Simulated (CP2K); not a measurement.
# Si2NH5F (SMILES F[SiH2]N[SiH2]): AM1, part 2 of 2

CP2K 2026.2. The steps go on from the part before.

### Step 3. The quartet, same level

The input, qs.inp:

```
&GLOBAL
  PROJECT_NAME qs
  RUN_TYPE ENERGY_FORCE
  PRINT_LEVEL MEDIUM
&END
&FORCE_EVAL
  METHOD QS
  &DFT
    MULTIPLICITY 4
    UKS T
    &QS
      METHOD AM1
      EPS_DEFAULT 1.0E-10
      &SE
        &COULOMB
          CUTOFF [angstrom] 50
          RC_RANGE [angstrom] 0
        &END
        &EXCHANGE
          CUTOFF [angstrom] 50
          RC_RANGE [angstrom] 0
        &END
      &END
    &END
    &POISSON
      PERIODIC NONE
      POISSON_SOLVER ANALYTIC
    &END
    &SCF
      SCF_GUESS ATOMIC
      EPS_SCF 1.0E-07
      MAX_SCF 40
      &OT
        MINIMIZER CG
        PRECONDITIONER FULL_ALL
      &END
      &OUTER_SCF
        EPS_SCF 1.0E-07
        MAX_SCF 8
      &END
    &END
    &PRINT
      &MOMENTS
        PERIODIC F
        REFERENCE COM
        MAX_MOMENT 1
      &END
      &MO_CUBES
        NLUMO 1
        NHOMO -1
        WRITE_CUBE F
      &END
      &HIRSHFELD OFF
      &END
    &END
  &END
  &SUBSYS
    &CELL
      ABC 19 20.1 19.7
      PERIODIC NONE
    &END
    &COORD
      SCALED T
      F    0.42000000   0.57361692   0.42637056
      Si   0.49843158   0.56937313   0.45565482
      N    0.52630000   0.48902488   0.46590355
      Si   0.51483158   0.43717413   0.53549239
      H    0.54392105   0.60298010   0.40520305
      H    0.49765263   0.60201990   0.52284772
      H    0.54518947   0.46659701   0.42369543
      H    0.50062632   0.48113433   0.59479695
      H    0.58000000   0.39701990   0.54639594
    &END
  &END
  &PRINT
    &FORCES ON
    &END
  &END
&END
```

The run is started by

```sh
$ OMP_NUM_THREADS=1 cp2k.psmp -i qs.inp -o qs.out
```

The log of the run:

```text
CP2K| version string:                                       CP2K version 2026.2
 CP2K| Input file name                                                    qs.inp

 GLOBAL| Basis set file name                                           BASIS_SET
 GLOBAL| Potential file name                                           POTENTIAL
 GLOBAL| Coordinate file name                                      __STD_INPUT__
 GLOBAL| Method name                                                        CP2K
 GLOBAL| Project name                                                         qs
 GLOBAL| Run type                                                   ENERGY_FORCE
 GLOBAL| FFT library                                                       FFTW3
 GLOBAL| Diagonalization library                                       ScaLAPACK
 GLOBAL| Global print level                                               MEDIUM
 GLOBAL| Total number of message passing processes                             1
 GLOBAL| Number of threads for this process                                    1
 GLOBAL| CPU model name                                 Intel(R) Xeon(R) 6975P-C

 CELL| Volume [angstrom^3]:                                          7523.430000
 CELL| Vector a [angstrom]:      19.000     0.000     0.000   |a| =    19.000000
 CELL| Vector b [angstrom]:       0.000    20.100     0.000   |b| =    20.100000
 CELL| Vector c [angstrom]:       0.000     0.000    19.700   |c| =    19.700000
 CELL| Angle (b,c), alpha [degree]:                                    90.000000
 CELL| Angle (a,c), beta  [degree]:                                    90.000000
 CELL| Angle (a,b), gamma [degree]:                                    90.000000
 CELL| Numerically orthorhombic:                                             YES
 CELL| Periodicity                                                          NONE

 GENERATE|  Preliminary Number of Bonds generated:                             0
 GENERATE|  Achieved consistency in connectivity generation.

                                   2008 - 2015

 SEMIEMPIRICAL|                             Coulomb Integral cutoff/taper values
 SEMIEMPIRICAL| Cutoff [a.u.]                                             94.486
 SEMIEMPIRICAL| Taper  [a.u.]                                             94.486
 SEMIEMPIRICAL| Range  [a.u.]                                              0.000

 SEMIEMPIRICAL|                            Exchange Integral cutoff/taper values
 SEMIEMPIRICAL| Cutoff [a.u.]                                             94.486
 SEMIEMPIRICAL| Taper  [a.u.]                                             94.486
 SEMIEMPIRICAL| Range  [a.u.]                                              0.000

 ATOMIC KIND INFORMATION

  1. Atomic kind: F                                     Number of atoms:       1

     Orbital Basis Set                                           Fluorine_STO-6G

       Number of orbital shell sets:                                           2
       Number of orbital shells:                                               2
       Number of primitive Cartesian functions:                               12
       Number of Cartesian basis functions:                                    4
       Number of spherical basis functions:                                    4
       Norm type:                                                              2

     AE Potential information for                                       Fluorine
       Gaussian exponent of the core charge distribution:               3.858025
       Electronic configuration (s p d ...):                       2   5   0   0

  2. Atomic kind: Si                                    Number of atoms:       2

     Orbital Basis Set                                            Silicon_STO-6G

       Number of orbital shell sets:                                           2
       Number of orbital shells:                                               2
       Number of primitive Cartesian functions:                               12
       Number of Cartesian basis functions:                                    4
       Number of spherical basis functions:                                    4
       Norm type:                                                              2

     AE Potential information for                                        Silicon
       Gaussian exponent of the core charge distribution:               1.623245
       Electronic configuration (s p d ...):                       2   2   0   0

  3. Atomic kind: N                                     Number of atoms:       1

     Orbital Basis Set                                           Nitrogen_STO-6G

       Number of orbital shell sets:                                           2
       Number of orbital shells:                                               2
       Number of primitive Cartesian functions:                               12
       Number of Cartesian basis functions:                                    4
       Number of spherical basis functions:                                    4
       Norm type:                                                              2

     AE Potential information for                                       Nitrogen
       Gaussian exponent of the core charge distribution:               3.555556
       Electronic configuration (s p d ...):                       2   3   0   0

  4. Atomic kind: H                                     Number of atoms:       5

     Orbital Basis Set                                           Hydrogen_STO-6G

       Number of orbital shell sets:                                           1
       Number of orbital shells:                                               1
       Number of primitive Cartesian functions:                                6
       Number of Cartesian basis functions:                                    1
       Number of spherical basis functions:                                    1
       Norm type:                                                              2

     AE Potential information for                                       Hydrogen
       Gaussian exponent of the core charge distribution:              12.500000
       Electronic configuration (s p d ...):                       1   0   0   0

 MOLECULE KIND INFORMATION

 All atoms are their own molecule, skipping detailed information

 TOTAL NUMBERS AND MAXIMUM NUMBERS

  Total number of            - Atomic kinds:                                   4
                             - Atoms:                                          9
                             - Shell sets:                                    13
                             - Shells:                                        13
                             - Primitive Cartesian functions:                 78
                             - Cartesian basis functions:                     21
                             - Spherical basis functions:                     21

  Maximum angular momentum of the orbital basis functions:                     1

 MODULE QUICKSTEP: ATOMIC COORDINATES IN ANGSTROM

   Atom Kind Element         X             Y             Z       Z(eff)     Mass
      1    1 F     9      7.980000     11.529700      8.399500   7.0000  18.9984
      2    2 Si   14      9.470200     11.444400      8.976400   4.0000  28.0855
      3    3 N     7      9.999700      9.829400      9.178300   5.0000  14.0067
[... 5 lines of this table left out ...]
      9    4 H     1     11.020000      7.980100     10.764000   1.0000   1.0079

 SCF PARAMETERS         Density guess:                                    ATOMIC
                        --------------------------------------------------------
                        max_scf:                                              40
                        max_scf_history:                                       0
                        max_diis:                                              4
                        --------------------------------------------------------
                        eps_scf:                                        1.00E-07
                        eps_scf_history:                                0.00E+00
                        eps_diis:                                       0.00E+00
                        eps_eigval:                                     1.00E-05
                        --------------------------------------------------------
                        level_shift [a.u.]:                             0.000000
                        --------------------------------------------------------
                        Outer loop SCF in use
                        No variables optimised in outer loop
                        eps_scf                                         1.00E-07
                        max_scf                                                8
                        No outer loop optimization
                        step_size                                       5.00E-01

 PW_GRID| Information for grid number                                          1
 PW_GRID| Cutoff [a.u.]                                                      1.0
 PW_GRID| spherical cutoff:                                                   NO
 PW_GRID|   Bounds   1             -9       8                Points:          18
 PW_GRID|   Bounds   2             -9       8                Points:          18
 PW_GRID|   Bounds   3             -9       8                Points:          18
 PW_GRID| Volume element (a.u.^3)   8.706         Volume (a.u.^3)     50770.6229
 PW_GRID| Grid span                                                    FULLSPACE

 POISSON| Solver                                                        ANALYTIC
 POISSON| Periodicity                                                       NONE

 Extrapolation method: initial_guess

 Spin 1

 Number of electrons:                                                         14
 Number of occupied orbitals:                                                 14
 Number of molecular orbitals:                                                14

 Spin 2

 Number of electrons:                                                         11
 Number of occupied orbitals:                                                 11
 Number of molecular orbitals:                                                11

 Number of orbital functions:                                                 21
 Number of independent orbital functions:                                     21

 SCF WAVEFUNCTION OPTIMIZATION

  ----------------------------------- OT ---------------------------------------
  Minimizer      : CG                  : conjugate gradient
  Preconditioner : FULL_ALL            : diagonalization, state selective
  Precond_solver : DEFAULT
  Line search    : 2PNT                : 2 energies, one gradient
  stepsize       :    0.15000000                  energy_gap     :    0.08000000
  eps_taylor     :   0.10000E-15                  max_taylor     :             4
  ----------------------------------- OT ---------------------------------------

  Step     Update method      Time    Convergence         Total energy    Change
  ------------------------------------------------------------------------------
     1 OT CG       0.15E+00    0.0     0.19582486       -30.0699684640 -3.01E+01
     - OT LS       0.23E+00    0.0                      -32.1031251686
     2 OT CG       0.23E+00    0.0     0.09509746       -32.3497915684 -2.28E+00
[... 75 lines of this table left out ...]
    40 OT CG       0.44E+00    0.0     0.00004773       -34.0515294054 -3.87E-07

  Leaving inner SCF loop after reaching    40 steps.

  Core-core repulsion energy [eV]:                           1400.41633426313660
  Core Hamiltonian energy [eV]:                             -1514.53039635369100
  Two-electron integral energy [eV]:                        -1624.95035092310559
  Electronic energy [eV]:                                   -2327.00557181524346

  Total energy [eV]:                                         -926.58923755210731

  Atomic reference energy [eV]:                               926.10048792757641
  Heat of formation [kcal/mol]:                               -11.27083498730342

  outer SCF iter =    1 RMS gradient =   0.48E-04 energy =        -34.0515294054

  ----------------------------------- OT ---------------------------------------
  Minimizer      : CG                  : conjugate gradient
  Preconditioner : FULL_ALL            : diagonalization, state selective
  Precond_solver : DEFAULT
  Line search    : 2PNT                : 2 energies, one gradient
  stepsize       :    0.15000000                  energy_gap     :    0.08000000
  eps_taylor     :   0.10000E-15                  max_taylor     :             4
  ----------------------------------- OT ---------------------------------------

  Step     Update method      Time    Convergence         Total energy    Change
  ------------------------------------------------------------------------------
     1 OT CG       0.15E+00    0.0     0.00004651       -34.0515296883 -2.83E-07
     - OT LS       0.60E+00    0.0                      -34.0515298428
     2 OT CG       0.60E+00    0.0     0.00001495       -34.0515301174 -4.29E-07
[... 9 lines of this table left out ...]
     7 OT CG       0.10E+01    0.0     0.00000007       -34.0515301901 -1.22E-11

  *** SCF run converged in     7 steps ***

  Core-core repulsion energy [eV]:                           1400.41633426313660
  Core Hamiltonian energy [eV]:                             -1514.52107969241320
  Two-electron integral energy [eV]:                        -1624.96902695115023
  Electronic energy [eV]:                                   -2327.00559316798854

  Total energy [eV]:                                         -926.58925890485170

  Atomic reference energy [eV]:                               926.10048792757641
  Heat of formation [kcal/mol]:                               -11.27132739332758

  outer SCF iter =    2 RMS gradient =   0.71E-07 energy =        -34.0515301901
  outer SCF loop converged in   2 iterations or   92 steps

 POPULATION ANALYSIS

 # Atom  Element  Kind  Atomic population (alpha,beta)   Net charge  Spin moment
      1     F        1           3.767601     3.638778    -0.406379     0.128823
      2     Si       2           1.915801     1.036735     1.047465     0.879066
      4     Si       2           2.175938     1.166274     0.657787     1.009664
[... 5 lines of this table left out ...]
      9     H        4           0.574284     0.610275    -0.184558    -0.035991
 # Total charge and spin        14.000000    11.000000     0.000000

 SE_DIPOLE| Dipole type                                             non-periodic
 SE_DIPOLE| Moment [a.u.]          -0.29843021       0.30482911       0.01988538
 SE_DIPOLE| Moment [Debye]         -0.75853387       0.77479825       0.05054360
 SE_DIPOLE| Derivative [a.u.]       0.00000000       0.00000000       0.00000000

 *** WARNING in qs_scf_post_se.F:140 :: Printing of MO cube files not ***
 *** implemented for Semi-Empirical method.                           ***

 ENERGY| Total FORCE_EVAL ( QS ) energy [hartree]            -34.051530190061733

 FORCES| Atomic forces [hartree/bohr]
 FORCES|   Atom     x               y               z               |f|
 FORCES|      1 -1.98864792E-02  2.88730605E-03 -6.87354901E-04   2.01067413E-02
 FORCES|      2  2.58437012E-02 -5.09462562E-02 -8.10651584E-02   9.91714567E-02
 FORCES|      3 -7.84562932E-03 -1.86884464E-02 -3.14647181E-03   2.05112704E-02
[... 6 lines of this table left out ...]
 FORCES| Sum     4.09394740E-16  6.93889390E-17 -4.16333634E-16
 FORCES| Total atomic force                                       5.88007290E-16

 MEMORY| Estimated peak process memory [MiB]                                 188

 -------------------------------------------------------------------------------
 ----                             MULTIGRID INFO                            ----
 -------------------------------------------------------------------------------
 total grid count     :          1806              cutoff [a.u.]            1.00

 -------------------------------------------------------------------------------
 -                                                                             -
 -                                T I M I N G                                  -
 -                                                                             -
 -------------------------------------------------------------------------------
 SUBROUTINE                       CALLS  ASD         SELF TIME        TOTAL TIME
                                MAXIMUM       AVERAGE  MAXIMUM  AVERAGE  MAXIMUM
 CP2K                                 1  1.0    0.003    0.003    0.673    0.673
 qs_forces                            1  2.0    0.000    0.000    0.666    0.666
 qs_energies                          1  3.0    0.000    0.000    0.664    0.664
 scf_env_do_scf                       1  4.0    0.000    0.000    0.661    0.661
 scf_env_do_scf_inner_loop           92  5.0    0.004    0.004    0.647    0.647
 qs_scf_new_mos                      92  6.0    0.000    0.000    0.586    0.586
 qs_scf_loop_do_ot                   92  7.0    0.000    0.000    0.585    0.585
 ot_scf_mini                         92  8.0    0.001    0.001    0.547    0.547
 dbcsr_multiply_generic            2538 11.0    0.029    0.029    0.491    0.491
 ot_mini                             92  9.0    0.000    0.000    0.275    0.275
 make_m2s                          5076 12.0    0.016    0.016    0.246    0.246
 qs_ot_get_derivative                94 10.0    0.000    0.000    0.228    0.228
 qs_ot_get_p                        188  9.0    0.000    0.000    0.201    0.201
 qs_ot_get_derivative_diag           78 11.0    0.001    0.001    0.157    0.157
 make_images                       5076 13.0    0.035    0.035    0.152    0.152
 -------------------------------------------------------------------------------

 -------------------------------------------------------------------------------
```

Run time: 1.6 s. Hardware: 1 thread of Intel Xeon 6975P-C (Granite Rapids), shared host; peak memory 0.18 GiB.

### Step 4. Results

What follows sums up all 2 parts.

Level: AM1.

| quantity | value |
| --- | --- |
| doublet: total energy | -34.20818 Eh |
| doublet: dipole moment | 1.28 D |
| doublet: HOMO energy (highest over α and β) | -8.43 eV |
| doublet: heat of formation at this unrelaxed shape | -109.6 kcal/mol |
| doublet: largest force on an atom | 1.643 eV/Å |
| quartet: total energy | -34.05153 Eh |
| quartet: dipole moment | 1.09 D |
| quartet: heat of formation at this unrelaxed shape | -11.3 kcal/mol |
| quartet: largest force on an atom | 5.100 eV/Å |
| vertical energy of the quartet above the doublet | 4.263 eV |

**Reading.** At this shape the quartet lies 4.26 eV (98 kcal/mol) above the doublet. The largest force (doublet) is 1.64 eV/Å: the shape isn't a stationary point for this species at this level.
